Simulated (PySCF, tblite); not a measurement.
# C₄H₈N₂O₂Si₂: geometry, infrared bands and NMR shifts

Aim: predict the infrared bands and NMR shifts of C₄H₈N₂O₂Si₂ (`C=Cc1nc([SiH2]O[SiH3])no1`).

Programs: tblite 0.8.0 and PySCF 2.14.0, with density-fitted response routines of our own. Each step states its level of theory. These are calculated values for one molecule in the gas phase, unless marked as measured. Atoms count from 0, in the outputs and in this text.

## Step 1: The starting structure

18 atoms, charge 0, multiplicity 1; geometry from: force field or distance geometry start.

Bonds of the start (Å): C0–C1 1.35, C1–C2 1.40, C2–N3 1.34, N3–C4 1.36, C4–Si5 1.90, Si5–O6 1.66, O6–Si7 1.66, C4–N8 1.34, N8–O9 1.38, O9–C2 1.38, C0–H10 1.08, C0–H11 1.10, C1–H12 1.08, Si5–H13 1.48, Si5–H14 1.50, Si7–H15 1.48, Si7–H16 1.49, Si7–H17 1.47.

## Step 2: Relaxing the molecule with GFN2-xTB

The job: settings as JSON, then the geometry in Å.

```
{"job": {"kind": "relax", "xc": "GFN2-xTB", "basis": "xTB"}, "charge": 0, "multiplicity": 1}
C      2.761700    -0.711800     1.690800
C      2.686000    -1.228300     0.450900
C      1.642400    -0.921300    -0.432700
N      0.607900    -0.100000    -0.229600
C     -0.108400    -0.164800    -1.386700
Si    -1.719100     0.806100    -1.675500
O     -2.725300     0.841800    -0.359400
Si    -2.582700     1.043800     1.284200
N      0.428900    -0.965900    -2.323400
O      1.561300    -1.462900    -1.700500
H      3.565500    -0.964400     2.359500
H      1.995000    -0.022600     2.063600
H      3.451200    -1.918100     0.125700
H     -2.480000     0.246600    -2.818700
H     -1.405600     2.224500    -2.032900
H     -1.985300    -0.167700     1.900500
H     -3.938500     1.241000     1.861900
H     -1.763700     2.230100     1.570600
```

Run with:

```console
> OMP_NUM_THREADS=1 python probes_run.py task.json out
```

This one command runs all jobs of the session in turn.

The log of the run:

```text
step      E/eV     max force
  0    -819.62932    3.163
  1    -819.80087    1.245
  2    -819.84110    0.616
  3    -819.86557    0.543
  4    -819.88653    0.507
  5    -819.91049    0.426
  6    -819.93161    0.362
  7    -819.94764    0.335
  8    -819.95741    0.247
  9    -819.96394    0.278
 10    -819.96854    0.212
 11    -819.97183    0.181
 12    -819.97472    0.150
 13    -819.97730    0.188
 14    -819.97927    0.169
 15    -819.98066    0.093
 16    -819.98171    0.089
 17    -819.98262    0.104
 18    -819.98346    0.106
 19    -819.98420    0.076
 20    -819.98495    0.091
 21    -819.98587    0.102
 22    -819.98677    0.090
 23    -819.98738    0.062
 24    -819.98777    0.059
 25    -819.98823    0.069
 26    -819.98898    0.090
 27    -819.99010    0.119
 28    -819.99126    0.090
 29    -819.99204    0.049
 30    -819.99245    0.048
 31    -819.99281    0.051
 32    -819.99323    0.048
 33    -819.99359    0.049
 34    -819.99385    0.039
 35    -819.99406    0.035
 36    -819.99431    0.039
 37    -819.99463    0.044
 38    -819.99501    0.049
 39    -819.99540    0.044
 40    -819.99573    0.051
 41    -819.99600    0.039
 42    -819.99628    0.039
 43    -819.99658    0.042
 44    -819.99685    0.038
 45    -819.99702    0.029
 46    -819.99713    0.016
 47    -819.99719    0.016
 48    -819.99724    0.014
 49    -819.99727    0.013
 50    -819.99730    0.011
 51    -819.99734    0.013
 52    -819.99738    0.014
 53    -819.99740    0.012
 54    -819.99742    0.009
```

Along the way: (not every step is listed)

```
step  energy from step 0 (eV)  largest force (eV/Å)
   0                   0.0000                3.1633
   1                  -0.1716                1.2446
   2                  -0.2118                0.6156
   3                  -0.2363                0.5427
   4                  -0.2572                0.5073
   5                  -0.2812                0.4264
   6                  -0.3023                0.3618
   7                  -0.3183                0.3347
   8                  -0.3281                0.2465
  12                  -0.3454                0.1498
  16                  -0.3524                0.0894
  20                  -0.3556                0.0911
  24                  -0.3584                0.0589
  28                  -0.3619                0.0903
  32                  -0.3639                0.0482
  36                  -0.3650                0.0392
  40                  -0.3664                0.0508
  44                  -0.3675                0.0383
  48                  -0.3679                0.0137
  49                  -0.3679                0.0128
  50                  -0.3680                0.0114
  51                  -0.3680                0.0127
  52                  -0.3681                0.0137
  53                  -0.3681                0.0117
  54                  -0.3681                0.0092
```

Close pairs (by a distance rule), those that changed most:

```
   bond  before (Å)  after (Å)  change (Å)
 Si5–O6       1.657      1.613      -0.044
  C4–N8       1.345      1.304      -0.041
  C1–C2       1.401      1.442      +0.040
  C2–O9       1.381      1.342      -0.039
Si5–H14       1.496      1.462      -0.034
 O6–Si7       1.662      1.629      -0.033
  C2–N3       1.336      1.304      -0.032
Si7–H16       1.487      1.461      -0.025
```

The next job starts from the end point, and lists it.

## Step 3: Vibrational analysis with GFN2-xTB

The job: settings as JSON, then the geometry in Å.

```
{"job": {"kind": "ir", "xc": "GFN2-xTB", "basis": "xTB"}, "charge": 0, "multiplicity": 1}
C      2.721180    -0.707333     1.679661
C      2.657741    -1.223074     0.458010
C      1.591139    -0.890814    -0.453212
N      0.585900    -0.085396    -0.250399
C     -0.111097    -0.139033    -1.420928
Si    -1.691962     0.841675    -1.707737
O     -2.435577     1.004279    -0.285730
Si    -2.531297     1.041350     1.340372
N      0.444772    -0.935840    -2.290139
O      1.556567    -1.436127    -1.679074
H      3.517099    -0.957494     2.358758
H      1.967075    -0.019457     2.022231
H      3.390047    -1.917629     0.072994
H     -2.597333     0.087142    -2.565181
H     -1.340203     2.178633    -2.183392
H     -1.973543    -0.199612     1.871505
H     -3.969221     1.153419     1.575871
H     -1.790046     2.211629     1.804744
```

The log of the run:

```text
mode    cm-1     km/mol
  1      -5.3      0.32
  2      27.1      0.26
  3      37.1      0.09
  4      74.9      3.45
  5      99.7      3.00
  6     104.4      1.01
  7     126.8      2.16
  8     194.3      4.29
  9     248.9      3.57
 10     286.8      5.08
 11     428.8     25.01
 12     460.0     11.03
 13     513.9     86.29
 14     566.4     11.38
 15     574.2      1.11
 16     586.7      5.78
 17     597.4     75.03
 18     618.4     59.26
 19     684.7      9.97
 20     703.1      8.50
 21     741.2    341.88
 22     756.8    308.47
 23     760.4      6.18
 24     765.4    299.62
 25     777.1    308.76
 26     817.3    259.11
 27     903.5      9.08
 28     983.5     12.11
 29     985.9     77.19
 30    1010.0     29.07
 31    1024.3     12.56
 32    1078.2     33.14
 33    1094.1    496.02
 34    1179.1     35.50
 35    1266.3     19.10
 36    1306.4     53.58
 37    1377.3     15.94
 38    1468.7     24.18
 39    1544.0     43.80
 40    1665.7      4.25
 41    2259.2     29.47
 42    2265.1    365.77
 43    2267.7    627.43
 44    2284.6     56.27
 45    2308.2    266.60
 46    3087.1     11.54
 47    3113.3      2.05
 48    3150.0     20.02
```

The strongest bands and the atoms that carry them (share of the mass-weighted mode):

```
cm⁻¹  km/mol                         atoms
 741   341.9  H14 37 %, H13 30 %, Si5 15 %
 757   308.5            H13 41 %, H14 40 %
 765   299.6  H16 52 %, H17 19 %, H15 11 %
 777   308.8            H15 49 %, H17 37 %
1094   496.0             O6 75 %, Si5 12 %
2265   365.8            H16 65 %, H15 29 %
2268   627.4  H14 57 %, H17 25 %, H15 11 %
2308   266.6                      H13 95 %
```

## Step 4: Nuclear shieldings: PBE0/pcSseg-1

Same as in step 3 but for these lines:

```diff
@@ -1,2 +1,2 @@
-{"job": {"kind": "ir", "xc": "GFN2-xTB", "basis": "xTB"}, "charge": 0, "multiplicity": 1}
+{"job": {"kind": "nmr", "xc": "PBE0", "basis": "pcSseg-1"}, "charge": 0, "multiplicity": 1}
 C      2.721180    -0.707333     1.679661
```

Level: GIAO PBE0/pcSseg-1 NMR shielding, non-relativistic, gas phase.

The log of the run:

```text
coarse grid: 16848 points
cycle   1  E = -995.1879506550  dE =  1.724e+00  |g| = 8.844e-01  |ddm| = 4.145e+00
cycle   2  E = -994.9626756690  dE =  2.253e-01  |g| = 1.399e+00  |ddm| = 1.752e+00
cycle   3  E = -995.3266954051  dE = -3.640e-01  |g| = 1.241e-01  |ddm| = 1.263e+00
cycle   4  E = -995.3292089195  dE = -2.514e-03  |g| = 5.636e-02  |ddm| = 1.381e-01
cycle   5  E = -995.3297038993  dE = -4.950e-04  |g| = 2.692e-02  |ddm| = 4.862e-02
cycle   6  E = -995.3298343079  dE = -1.304e-04  |g| = 8.274e-03  |ddm| = 2.213e-02
cycle   7  E = -995.3298488418  dE = -1.453e-05  |g| = 1.750e-03  |ddm| = 6.779e-03
cycle   8  E = -995.3298493914  dE = -5.496e-07  |g| = 7.018e-04  |ddm| = 1.677e-03
final grid: 156064 points
cycle   9  E = -995.4052074130  dE = -1.743e-05  |g| = 1.298e-02  |ddm| = 2.839e-02
cycle  10  E = -995.4051454673  dE =  6.195e-05  |g| = 2.272e-02  |ddm| = 2.059e-02
cycle  11  E = -995.4052365691  dE = -9.110e-05  |g| = 2.649e-03  |ddm| = 1.384e-02
cycle  12  E = -995.4052380713  dE = -1.502e-06  |g| = 6.328e-04  |ddm| = 2.274e-03
cycle  13  E = -995.4052381497  dE = -7.845e-08  |g| = 1.645e-04  |ddm| = 5.702e-04
cycle  14  E = -995.4052381547  dE = -4.948e-09  |g| = 7.800e-05  |ddm| = 1.843e-04
cycle  15  E = -995.4052381560  dE = -1.357e-09  |g| = 2.285e-05  |ddm| = 7.652e-05
cycle  16  E = -995.4052381561  dE = -9.959e-11  |g| = 5.870e-06  |ddm| = 1.929e-05
converged SCF energy = -995.4052381561

GIAO shielding tensors (ppm)
atom      isotropic    diamagn.    paramagn.     s11        s22        s33       span
  0 C       49.495     255.649    -206.154    -66.956     44.860    170.581    237.537
  1 C       59.635     255.603    -195.968    -52.240     70.226    160.918    213.158
  2 C        4.111     261.521    -257.410    -63.285     -6.004     81.622    144.907
  3 N      -11.705     330.610    -342.315   -182.441    -67.498    214.825    397.266
  4 C       14.776     256.682    -241.906    -75.824     12.567    107.584    183.408
  5 Si     390.649     880.163    -489.514    348.033    374.949    448.965    100.932
  6 O      335.207     400.109     -64.903    261.688    355.167    388.764    127.076
  7 Si     388.515     879.490    -490.975    353.728    356.488    455.330    101.602
  8 N     -149.335     323.890    -473.225   -378.667   -119.554     50.215    428.882
  9 O      -92.065     405.420    -497.484   -211.035   -163.266     98.108    309.143
 10 H       25.389      26.830      -1.441     23.226     24.696     28.244      5.018
 11 H       24.248      33.812      -9.564     22.119     22.508     28.118      5.999
 12 H       24.688      28.403      -3.714     22.022     24.092     27.951      5.928
 13 H       26.130      28.164      -2.034     22.152     24.810     31.428      9.275
 14 H       26.108      28.792      -2.684     22.801     24.632     30.889      8.088
 15 H       26.419      31.665      -5.245     22.731     26.053     30.475      7.744
 16 H       26.491      27.845      -1.354     22.645     24.970     31.857      9.212
 17 H       26.329      30.218      -3.889     23.540     24.373     31.073      7.533
```

Run time: 94 s. Hardware: 1 thread of Arm Neoverse N1, shared host; peak memory 1 GiB.

Shifts follow as δ = σ(reference) − σ, with reference shieldings (ppm) from runs at the same level and on the same kind of geometry: 1H TMS 31.72, 13C TMS 186.9, 29Si TMS 349.2, 15N NH3 267.7, 17O H2O 336.1. The references are single molecules in the gas phase, so shifts against H2O, NH3, PH3, H3PO4 or CFCl3 are not on the usual liquid scales and can be off by tens of ppm. Atoms listed in one row are averaged.

```
        atoms                                          environment  σ (ppm)  δ (ppm)  δ scaled to CDCl3
           C2  substituted aromatic carbon next to the ring oxygen      4.1    182.8              176.5
           C4  substituted aromatic carbon next to a ring nitrogen     14.8    172.1              166.1
           C0                                 terminal =CH2 carbon     49.5    137.4              132.2
           C1                                            alkene CH     59.6    127.3              122.3
          H11                   hydrogen on a terminal =CH2 carbon    24.25     7.47               7.15
          H12                             hydrogen on an alkene CH    24.69     7.03               6.73
          H10                   hydrogen on a terminal =CH2 carbon    25.39     6.33               6.07
     H13, H14                 hydrogen on a silicon bonded to C, O    26.12     5.60                  –
H15, H16, H17                    hydrogen on a silicon bonded to O    26.41     5.30                  –
           N8                   pyridine-type nitrogen of an azole   -149.3    417.1                  –
           N3                   pyridine-type nitrogen of an azole    -11.7    279.4                  –
          Si7                             silicon bonded to O, 3 H    388.5    -39.4                  –
          Si5                          silicon bonded to C, O, 2 H    390.6    -41.5                  –
           O9                                 aromatic ring oxygen    -92.1    428.1                  –
           O6                                oxygen bonded to 2 Si    335.2      0.9                  –
```

The scaled column applies a straight-line fit of computed shieldings to shifts measured in CDCl3 (root-mean-square error 0.16 ppm for H, 1.9 ppm for C).

Charges from the same density, by scheme (e):

```
atoms  Mulliken    IAO  Hirshfeld  ESP fit
   C0     -0.06  -0.25      -0.06    -0.17
   C1     -0.20  -0.17      -0.05    -0.46
   C2      0.42   0.31       0.14     0.80
   N3     -0.47  -0.35      -0.18    -0.66
   C4     -0.05  -0.10      -0.01     0.49
  Si5      0.95   1.05       0.42     0.37
   O6     -0.72  -0.89      -0.30    -0.36
  Si7      0.75   0.89       0.39     0.56
   N8     -0.12  -0.13      -0.12    -0.42
   O9     -0.30  -0.15      -0.03    -0.16
```

Mayer bond orders: C0–C1 1.92, C1–C2 1.09, C2–N3 1.59, N3–C4 1.26, C4–Si5 0.80, Si5–O6 0.99, O6–Si7 0.89, C4–N8 1.62, N8–O9 0.99, O9–C2 1.08.

Ring of atoms C2, N3, C4, N8, O9: NICS(0) -10.7, NICS(1) -10.9, NICS(1)zz -27.3 ppm (means of both faces).

## Step 5: What came out

| quantity | value |
| --- | --- |
| strongest single infrared mode (GFN2-xTB) | 2268 cm⁻¹, 627 km/mol |
| zero-point energy (GFN2-xTB) | 70.3 kcal/mol |
| 13C shifts against TMS (PBE0/pcSseg-1) | 182.8, 172.1, 137.4, 127.3 ppm |
| 1H shifts against TMS (PBE0/pcSseg-1, means over atoms taken as alike) | 7.47, 7.03, 6.33, 5.60, 5.30 ppm |
| 15N shifts against NH3 (PBE0/pcSseg-1) | 417.1, 279.4 ppm |
| 29Si shifts against TMS (PBE0/pcSseg-1) | -39.4, -41.5 ppm |
| 17O shifts against H2O (PBE0/pcSseg-1) | 428.1, 0.9 ppm |

The optimisation took 54 steps and gained 0.368 eV; among the close pairs (by a distance rule), Si5–O6 changed most, from 1.657 to 1.613 Å. The lowest mode is slightly imaginary (5i cm⁻¹), a soft motion within the noise of the Hessian, so the minimum is not strictly shown. GFN2-xTB is a fitted tight-binding method: band positions and strengths are rough. Its intensities can rank the bands wrongly. At PBE0/pcSseg-1: The widest tensor belongs to N8: span 429 ppm, with a paramagnetic part of -473 ppm. NICS(1)zz of -27 ppm above the planar ring from C2 marks a diatropic (aromatic) ring current.
